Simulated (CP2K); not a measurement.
# UMP2/cc-pVTZ run of HSe (SMILES [SeH])

Aim: the energy change on altering one bond length of HSe at UMP2/cc-pVTZ, from 2 runs. 

The results are computed with CP2K 2026.2.

4 further runs of the same task are left out: 4 that didn't finish.

### Step 1. The system as given

HSe has 2 atoms, charge 0, and is taken as a doublet. SMILES: `[SeH]`. Geometry: relaxed at PBE0-D4/def2-TZVP.

Bond lengths: Se1–H2 1.471 Å.

### Step 2. A single-point energy at UMP2/cc-pVTZ

Input file mol.inp:

```
&GLOBAL
 PROJECT_NAME mol
 RUN_TYPE ENERGY
 PRINT_LEVEL MEDIUM
&END GLOBAL

&FORCE_EVAL
 METHOD QS
 &DFT
  BASIS_SET_FILE_NAME ./cc_pvtz.basis
  POTENTIAL_FILE_NAME POTENTIAL
  CHARGE 0
  MULTIPLICITY 2
  LSD T
  &QS
   METHOD GAPW
   EPS_DEFAULT 1.0E-10
  &END QS
  ! real-space grids
  &MGRID
   CUTOFF 280
   REL_CUTOFF 50
   NGRIDS 4
  &END MGRID
  ! isolated system
  &POISSON
   PERIODIC NONE
   POISSON_SOLVER MULTIPOLE
  &END POISSON
  &SCF
   SCF_GUESS ATOMIC
   EPS_SCF 1.0E-05
   MAX_SCF 40
   &OT ON
    MINIMIZER CG
    PRECONDITIONER FULL_ALL
   &END OT
   &OUTER_SCF
    EPS_SCF 1.0E-05
    MAX_SCF 5
   &END OUTER_SCF
  &END SCF
  ! exchange and correlation
  &XC
   &XC_FUNCTIONAL NONE
   &END XC_FUNCTIONAL
   &HF
    FRACTION 1
    &SCREENING
     EPS_SCHWARZ 1.0E-10
     SCREEN_ON_INITIAL_P F
    &END SCREENING
    &INTERACTION_POTENTIAL
     POTENTIAL_TYPE COULOMB
    &END INTERACTION_POTENTIAL
    &MEMORY
     MAX_MEMORY 1050
    &END MEMORY
   &END HF
   ! correlation from orbitals
   &WF_CORRELATION
    &MP2
     METHOD DIRECT_CANONICAL
    &END MP2
    MEMORY 900
   &END WF_CORRELATION
  &END XC
  &PRINT
   &MOMENTS
    PERIODIC F
    REFERENCE COM
    MAX_MOMENT 1
   &END MOMENTS
   &MO_CUBES
    NLUMO 2
    NHOMO -1
    WRITE_CUBE F
   &END MO_CUBES
   &LOWDIN ON
   &END LOWDIN
   &HIRSHFELD OFF
   &END HIRSHFELD
  &END PRINT
 &END DFT
 ! structure
 &SUBSYS
  &CELL
   ABC [angstrom] 8.2 7.5 7.6
   PERIODIC NONE
  &END CELL
  &COORD
   Se     3.475300     3.975700     3.484100
   H      4.724700     3.524300     4.115900
  &END COORD
  &KIND Se
   BASIS_SET cc-pVTZ
   POTENTIAL ALL
   LEBEDEV_GRID 194
   RADIAL_GRID 100
  &END KIND
  &KIND H
   BASIS_SET cc-pVTZ
   POTENTIAL ALL
   LEBEDEV_GRID 194
   RADIAL_GRID 100
  &END KIND
 &END SUBSYS
&END FORCE_EVAL
```

Launch:

```bash
$ OMP_NUM_THREADS=1 cp2k.psmp -i mol.inp > mol.out 2>&1
```

What it wrote:

```text
CP2K| version string:                                       CP2K version 2026.2
[...]
 GLOBAL| Method name                                                        CP2K
[...]
 GLOBAL| Run type                                                         ENERGY
[...]
 DFT| Spin unrestricted (spin-polarized) Kohn-Sham calculation               UKS
 DFT| Multiplicity                                                             2
[...]
 DFT| Charge                                                                   0
[...]
 QS| Method:                                                                GAPW
[...]
 QS| Density cutoff [a.u.]:                                                140.0
[...]
 QS| Relative density cutoff [a.u.]:                                        25.0
[...]
                             - Atoms:                                          2
[...]
                             - Spherical basis functions:                     57
[...]
 Number of electrons:                                                         18
[...]
     1 OT CG       0.15E+00   72.1     0.44873669     -2322.2300406153 -2.32E+03
[...]
     9 OT CG       0.92E+00    0.3     0.00000892     -2400.4549575734 -4.08E-07
  *** SCF run converged in     9 steps ***
[...]
  Overlap energy of the core charge distribution:               0.00000475348364
  Self energy of the core charge distribution:               -640.82533531299316
  Core Hamiltonian energy:                                  -1942.49104819139029
  Hartree energy:                                             131.29281090306179
  Exchange-correlation energy:                                  0.00000000000000
  Hartree-Fock Exchange energy:                               -85.87954912256494
[...]
                     Mulliken Population Analysis
 #  Atom  Element  Kind  Atomic population (alpha,beta) Net charge  Spin moment
       1     Se       1        17.553509    16.506044    -0.059553     1.047466
       2     H        2         0.446491     0.493956     0.059553    -0.047466
 # Total charge and spin       18.000000    17.000000     0.000000     1.000000
[...]
  Dipole moment [Debye]
    X=  0.5876811E+00 Y= -0.2136663E+00 Z=  0.2991563E+00  Total=      0.6931932
[...]
 WARNING : did not converge in ot_eigensolver
 number of iterations          299  exceeded maximum
 current gradient / target gradient   2.7313573432099148E-005  /    1.0000000000000001E-005
[...]
 HOMO - LUMO gap [eV] :    9.470630
[...]
 ENERGY| Total FORCE_EVAL ( QS ) energy [hartree]          -2400.700073640838582
[...]
```

It took 3.5 min on 1 thread of Arm Neoverse V2, shared host; peak memory 0.37 GiB.

### Step 3. The distorted shape, same level

Input file qs.inp:

```
&GLOBAL
   PROJECT_NAME qs
   RUN_TYPE ENERGY
   PRINT_LEVEL MEDIUM
&END GLOBAL
&FORCE_EVAL
   METHOD QS
   &DFT
      BASIS_SET_FILE_NAME ./cc_pvtz.basis
      POTENTIAL_FILE_NAME POTENTIAL
      MULTIPLICITY 2
      UKS T
      # Quickstep
      &QS
         METHOD GAPW
         EPS_DEFAULT 1.0E-10
      &END QS
      # plane-wave cutoff in Ry
      &MGRID
         CUTOFF 280
         REL_CUTOFF 50
         NGRIDS 4
      &END MGRID
      # cluster boundary conditions
      &POISSON
         PERIODIC NONE
         POISSON_SOLVER MULTIPOLE
      &END POISSON
      &SCF
         SCF_GUESS ATOMIC
         EPS_SCF 1.0E-05
         MAX_SCF 40
         &OT
            MINIMIZER CG
            PRECONDITIONER FULL_ALL
         &END OT
         &OUTER_SCF
            EPS_SCF 1.0E-05
            MAX_SCF 5
         &END OUTER_SCF
      &END SCF
      &XC
         &XC_FUNCTIONAL NONE
         &END XC_FUNCTIONAL
         # exact exchange
         &HF
            FRACTION 1
            &SCREENING
               EPS_SCHWARZ 1.0E-10
            &END SCREENING
            &MEMORY
               MAX_MEMORY 1050
            &END MEMORY
         &END HF
         &WF_CORRELATION
            &MP2
               METHOD DIRECT_CANONICAL
            &END MP2
            MEMORY 900
         &END WF_CORRELATION
      &END XC
      &PRINT
         &MOMENTS
            PERIODIC F
            REFERENCE COM
            MAX_MOMENT 1
         &END MOMENTS
         &MO_CUBES
            NLUMO 2
            NHOMO -1
            WRITE_CUBE F
         &END MO_CUBES
         &LOWDIN ON
         &END LOWDIN
         &HIRSHFELD OFF
         &END HIRSHFELD
         &MO_MOLDEN ON
            NDIGITS 8
            NLUMO 2
         &END MO_MOLDEN
      &END PRINT
   &END DFT
   # atoms, cell and kinds
   &SUBSYS
      # box in angstrom
      &CELL
         ABC 8.4 7.5 7.7
         PERIODIC NONE
      &END CELL
      &COORD
         Se    -0.812122     0.293414    -0.410676
         H      0.624700    -0.225700     0.315900
      &END COORD
      &TOPOLOGY
         &CENTER_COORDINATES
         &END CENTER_COORDINATES
      &END TOPOLOGY
      &KIND Se
         BASIS_SET cc-pVTZ
         POTENTIAL ALL
         LEBEDEV_GRID 194
         RADIAL_GRID 100
      &END KIND
      &KIND H
         BASIS_SET cc-pVTZ
         POTENTIAL ALL
         LEBEDEV_GRID 194
         RADIAL_GRID 100
      &END KIND
   &END SUBSYS
&END FORCE_EVAL
```

Launch:

```bash
$ OMP_NUM_THREADS=1 cp2k.psmp qs.inp > qs.out
```

What it wrote:

```text
CP2K| version string:                                       CP2K version 2026.2
[...]
 GLOBAL| Method name                                                        CP2K
[...]
 GLOBAL| Run type                                                         ENERGY
[...]
 DFT| Spin unrestricted (spin-polarized) Kohn-Sham calculation               UKS
 DFT| Multiplicity                                                             2
[...]
 DFT| Charge                                                                   0
[...]
 QS| Method:                                                                GAPW
[...]
 QS| Density cutoff [a.u.]:                                                140.0
[...]
 QS| Relative density cutoff [a.u.]:                                        25.0
[...]
                             - Atoms:                                          2
[...]
                             - Spherical basis functions:                     57
[...]
 Number of electrons:                                                         18
[...]
     1 OT CG       0.15E+00   68.0     0.46187991     -2312.7384204361 -2.31E+03
[...]
    14 OT CG       0.79E+00    0.3     0.00000633     -2400.4378386515 -1.15E-07
  *** SCF run converged in    14 steps ***
[...]
  Overlap energy of the core charge distribution:               0.00000005698606
  Self energy of the core charge distribution:               -640.82533531299316
  Core Hamiltonian energy:                                  -1942.58724144739381
  Hartree energy:                                             131.39344817062602
  Exchange-correlation energy:                                  0.00000000000000
  Hartree-Fock Exchange energy:                               -85.82182783832903
[...]
 WARNING : did not converge in ot_eigensolver
 number of iterations          299  exceeded maximum
 current gradient / target gradient   3.0579414986555861E-005  /    1.0000000000000001E-005
[...]
                     Mulliken Population Analysis
 #  Atom  Element  Kind  Atomic population (alpha,beta) Net charge  Spin moment
       1     Se       1        17.571396    16.480232    -0.051628     1.091164
       2     H        2         0.428604     0.519768     0.051628    -0.091164
 # Total charge and spin       18.000000    17.000000     0.000000     1.000000
[...]
  Dipole moment [Debye]
    X=  0.4638998E+00 Y= -0.1673839E+00 Z=  0.2360969E+00  Total=      0.5467743
[...]
 WARNING : did not converge in ot_eigensolver
 number of iterations          299  exceeded maximum
 current gradient / target gradient   3.0583426424755873E-005  /    1.0000000000000001E-005
[...]
 HOMO - LUMO gap [eV] :    9.484510
[...]
 ENERGY| Total FORCE_EVAL ( QS ) energy [hartree]          -2400.682264628416306
[...]
```

Wall time 3.4 min (1 thread of Arm Neoverse V2, shared host); peak memory 0.37 GiB.

### Step 4. Summary of results

Level: UMP2/cc-pVTZ.

| quantity | value |
| --- | --- |
| first shape: total energy | -2400.70007 Eh |
| first shape: dipole moment (of the density that the program reports) | 0.69 D |
| first shape: HOMO energy (Hartree–Fock orbitals) (highest over α and β) | -9.53 eV |
| first shape: LUMO energy (Hartree–Fock orbitals) (lowest over α and β) | -0.06 eV |
| first shape: correlation energy | -245.1 mEh |
| first shape: ⟨S²⟩ of the reference determinant | 0.761 |
| distorted shape: total energy | -2400.68226 Eh |
| distorted shape: dipole moment (of the density that the program reports) | 0.55 D |
| distorted shape: HOMO energy (Hartree–Fock orbitals) (highest over α and β) | -9.54 eV |
| distorted shape: LUMO energy (Hartree–Fock orbitals) (lowest over α and β) | -0.06 eV |
| distorted shape: correlation energy | -244.4 mEh |
| distorted shape: ⟨S²⟩ of the reference determinant | 0.765 |
| energy change with the Se1–H2 bond stretched from 1.471 to 1.692 Å | 0.485 eV |

In words: With the Se1–H2 bond stretched from 1.471 to 1.692 Å the energy rises by 0.48 eV (11.2 kcal/mol). The first shape isn't relaxed at this level, so the change isn't measured from a minimum.
